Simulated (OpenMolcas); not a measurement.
**GeNH3Cl (SMILES [NH2][GeH][Cl]): levels of theory compared**

We compute a comparison of 6 runs (UHF/cc-pVDZ, U-r2SCAN/cc-pVDZ, UM06-2X/cc-pVDZ, UPBE/cc-pVDZ, UB3LYP/6-31G*, ROCCSD(T)/cc-pVDZ) of GeNH3Cl. 

The results are computed with OpenMolcas 26.06.

### Step 1. The structure to begin with

GeNH3Cl: 6 atoms, total charge 0, spin state doublet. As SMILES, `[NH2][GeH][Cl]`. The N1–H5 distance was set to 1.314 Å, away from the relaxed value.

Bond lengths: N1–Ge2 1.836 Å, Ge2–Cl3 2.169 Å, N1–H4 1.011 Å, Ge2–H6 1.560 Å. Angles: N1–Ge2–Cl3 104.1°, N1–Ge2–H6 106.5°, Cl3–Ge2–H6 107.8°, Ge2–N1–H4 115.7°. A long bond or contact: N1–H5 1.314 Å.

### Step 2. The energy at UHF/cc-pVDZ (run 1)

File mol.inp:

```
&GATEWAY
BasLib
$CurrDir
Coord
6
angstrom
N       -0.313572       0.537573      -0.626620
Ge       0.208128       0.068673       1.069780
Cl       1.375728      -1.737227       0.784980
H       -0.851772       1.390873      -0.699720
H       -0.888700      -0.414300      -1.327200
H        1.175928       1.188773       1.560980
Basis
cc-pVDZ
Group
NoSym
&SEWARD
&SCF
UHF
Spin
2
Thresholds
1e-10 1e-07 1e-07 1e-05
PrOrbitals
1 2
```

The basis set cc-pVDZ is read from a file made from the Basis Set Exchange's data (not shown).

Command:

```
export MOLCAS_MEM=1860
pymolcas mol.inp > mol.log
```

What it wrote:

```text
--- Start Module: gateway ---
[...]
--- Stop Module: gateway /rc=_RC_ALL_IS_WELL_ ---
--- Start Module: seward ---
[...]
      Basis functions           74
--- Stop Module: seward /rc=_RC_ALL_IS_WELL_ ---
[...]
--- Start Module: scf ---
[...]
       Convergence after  21 Iterations
[...]
::    Total SCF energy                              -2591.0140344816
[...]
      Total spin, S                                     0.5066271639
[...]
      Total electronic charge=   59.000000
      Total            charge=   -0.000000
[...]
      Dipole Moment (debye):
      Origin of the operator (angstrom)=    0.4649   -0.3650    0.7726
                   X= -2.7155E+00               Y=  1.8959E+00               Z= -8.8560E-02           Total=  3.3130E+00
      Quadrupole Moment (debye*angstrom):
[...]
--- Stop Module: scf /rc=_RC_ALL_IS_WELL_ ---
[...]
```

Run time: 14 s. Hardware: 1 thread of AMD EPYC 7R43 (Zen 3), shared host; peak memory 0.42 GiB.

### Step 3. The energy at U-r2SCAN/cc-pVDZ (run 2)

File mol.input:

```
* ClGeH3N Kohn-Sham DFT

&GATEWAY
  BasLib=$CurrDir
  Coord
  6
  angstrom
  N       -0.313572       0.537573      -0.626620
  Ge       0.208128       0.068673       1.069780
  Cl       1.375728      -1.737227       0.784980
  H       -0.851772       1.390873      -0.699720
  H       -0.888700      -0.414300      -1.327200
  H        1.175928       1.188773       1.560980
  Basis=cc-pVDZ
  Group=NoSym

&SEWARD
  GridInput
  Grid=UltraFine
  End of Grid

&SCF
  UHF
  Spin=2
  KSDFT=2
  1.0 MGGA_X_R2SCAN
  1.0 MGGA_C_R2SCAN
  Thresholds=1e-10 1e-07 1e-07 1e-05
  PrOrbitals=1
```

The basis set cc-pVDZ is read from a file made from the Basis Set Exchange's data (not shown).

Command:

```
export MOLCAS_MEM=1860
pymolcas mol.input > mol.log
```

What it wrote:

```text
--- Start Module: gateway ---
[...]
--- Stop Module: gateway /rc=_RC_ALL_IS_WELL_ ---
--- Start Module: seward ---
[...]
      Basis functions           74
--- Stop Module: seward /rc=_RC_ALL_IS_WELL_ ---
[...]
--- Start Module: scf ---
[...]
       Convergence after  19 Iterations
[...]
::    Total KS-DFT energy                           -2593.6407886804
[...]
      Total spin, S                                     0.5024444188
[...]
      Total electronic charge=   59.000000
      Total            charge=   -0.000000
[...]
      Dipole Moment (debye):
      Origin of the operator (angstrom)=    0.4649   -0.3650    0.7726
                   X= -2.3891E+00               Y=  1.8643E+00               Z= -8.0653E-01           Total=  3.1359E+00
      Quadrupole Moment (debye*angstrom):
[...]
--- Stop Module: scf /rc=_RC_ALL_IS_WELL_ ---
[...]
```

Wall time 81 s (1 thread of AMD EPYC 7R43 (Zen 3), shared host); peak memory 0.42 GiB.

Runs 3 to 5 aren't shown in full; the table further down has their settings and results.

### Step 4. A single-point energy at ROCCSD(T)/cc-pVDZ (run 6)

File input.xyz:

```xyz
6

N     -0.313572     0.537573    -0.626620
Ge     0.208128     0.068673     1.069780
Cl     1.375728    -1.737227     0.784980
H     -0.851772     1.390873    -0.699720
H     -0.888700    -0.414300    -1.327200
H      1.175928     1.188773     1.560980
```

File test.inp:

```
>>> EXPORT MOLCAS_PRINT=2
&GATEWAY
BasLib
$CurrDir
Coord
input.xyz
Basis
cc-pVDZ
Group
NoSym
&SEWARD
&SCF
UHF
Spin
2
Thresholds
1e-10 1e-07 1e-07 1e-05
PrOrbitals
1
&RASSCF
FileOrb
$Project.UnaOrb
Spin
2
Nactel
1 0 0
Inactive
29
Ras2
1
OutOrbitals
Canonical
OrbListing
NoCore
&MOTRA
JobIph
Frozen
15
&CCSDT
CCT
Triples
3
Iterations
80
Accuracy
1e-08
Extrapolation
5 4
```

The basis set cc-pVDZ is read from a file made from the Basis Set Exchange's data (not shown).

Command:

```
export MOLCAS_MEM=1860
pymolcas test.inp > test.log
```

What it wrote:

```text
--- Start Module: gateway ---
[...]
--- Stop Module: gateway /rc=_RC_ALL_IS_WELL_ ---
[...]
      Basis functions           74
[...]
       Convergence after  21 Iterations
[...]
::    Total SCF energy                              -2591.0140344816
[...]
      Total spin, S                                     0.5066271639
[...]
      Number of active orbitals                  1
[...]
      Spin quantum number                      0.5
[...]
      Active orbitals                            1
[...]
      Number of CSFs                             1
[...]
      Number of root(s) required                 1
[...]
      Convergence after 10 iterations
[...]
      printout of CI-coefficients larger than  0.05 for root  1
      energy=   -2591.011257
      conf/sym  1     Coeff  Weight
             1  u   1.00000 1.00000
      Natural orbitals and occupation numbers for root  1
      sym 1:   1.000000
      ************************************************************************************************************************
      *                                                    Final results                                                     *
[...]
::    RASSCF root number  1 Total energy:  -2591.01125714
[...]
      Total electronic charge=   59.000000
      Total            charge=   -0.000000
[...]
      Dipole Moment (debye):
      Origin of the operator (angstrom)=    0.4649   -0.3650    0.7726
                   X= -2.7207E+00               Y=  1.8653E+00               Z=  2.7008E-02           Total=  3.2989E+00
      Quadrupole Moment (debye*angstrom):
[...]
--- Start Module: motra ---
[...]
      *** WARNING: Default frozen orbitals is overwritten by user input.
      *** Default values:  20
[...]
--- Stop Module: motra /rc=_RC_ALL_IS_WELL_ ---
--- Start Module: ccsdt ---
[...]
      Convergence after                    17  Iterations
      Total energy (diff) :   -2591.46043893       0.00000000
[...]
 METHOD                       : CCSD+T(CCSD)+<T3(1)WT1>+<T3(1)UT2> = CCSD(T)
[...]
       CCSD     =     -2591.4604389279821
[...]
--- Stop Module: ccsdt /rc=_RC_ALL_IS_WELL_ ---
[...]
```

It took 48 s on 1 thread of AMD EPYC 7R43 (Zen 3), shared host; peak memory 0.42 GiB.

### Step 5. All runs side by side

```
run                                level  integration grid  Cartesian functions   energy (Eh)  dipole moment (D)  HOMO energy (eV)  LUMO energy (eV)  wall time
  1                          UHF/cc-pVDZ                 –                   no  -2591.014034               3.31             -9.00              0.91       14 s
  2                     U-r2SCAN/cc-pVDZ         UltraFine                   no  -2593.640789               3.14             -5.07             -3.32       81 s
  3                      UM06-2X/cc-pVDZ         UltraFine                   no  -2593.675551               3.15             -6.96             -1.87       60 s
  4                         UPBE/cc-pVDZ         UltraFine                   no  -2593.140508               3.04             -4.64             -3.56       47 s
  5  UB3LYP/6-31G* (Cartesian functions)         UltraFine                  yes  -2593.493871               3.24             -5.65             -3.11       34 s
  6                    ROCCSD(T)/cc-pVDZ                 –                   no  -2591.473225                  –                 –                 –       48 s
```

### Step 6. Results

```
             quantity           value
  run 6: total energy  -2591.47322 Eh
run 6: (T) correction      -12.79 mEh
```

In words: Over runs 1, 2, 3, 4, 5 the dipole moment (its size) runs from 3.04 D (UPBE/cc-pVDZ) to 3.31 D (UHF/cc-pVDZ). Totals of different functionals can't be ranked against each other. All runs together took 4.7 min, the longest 81 s.
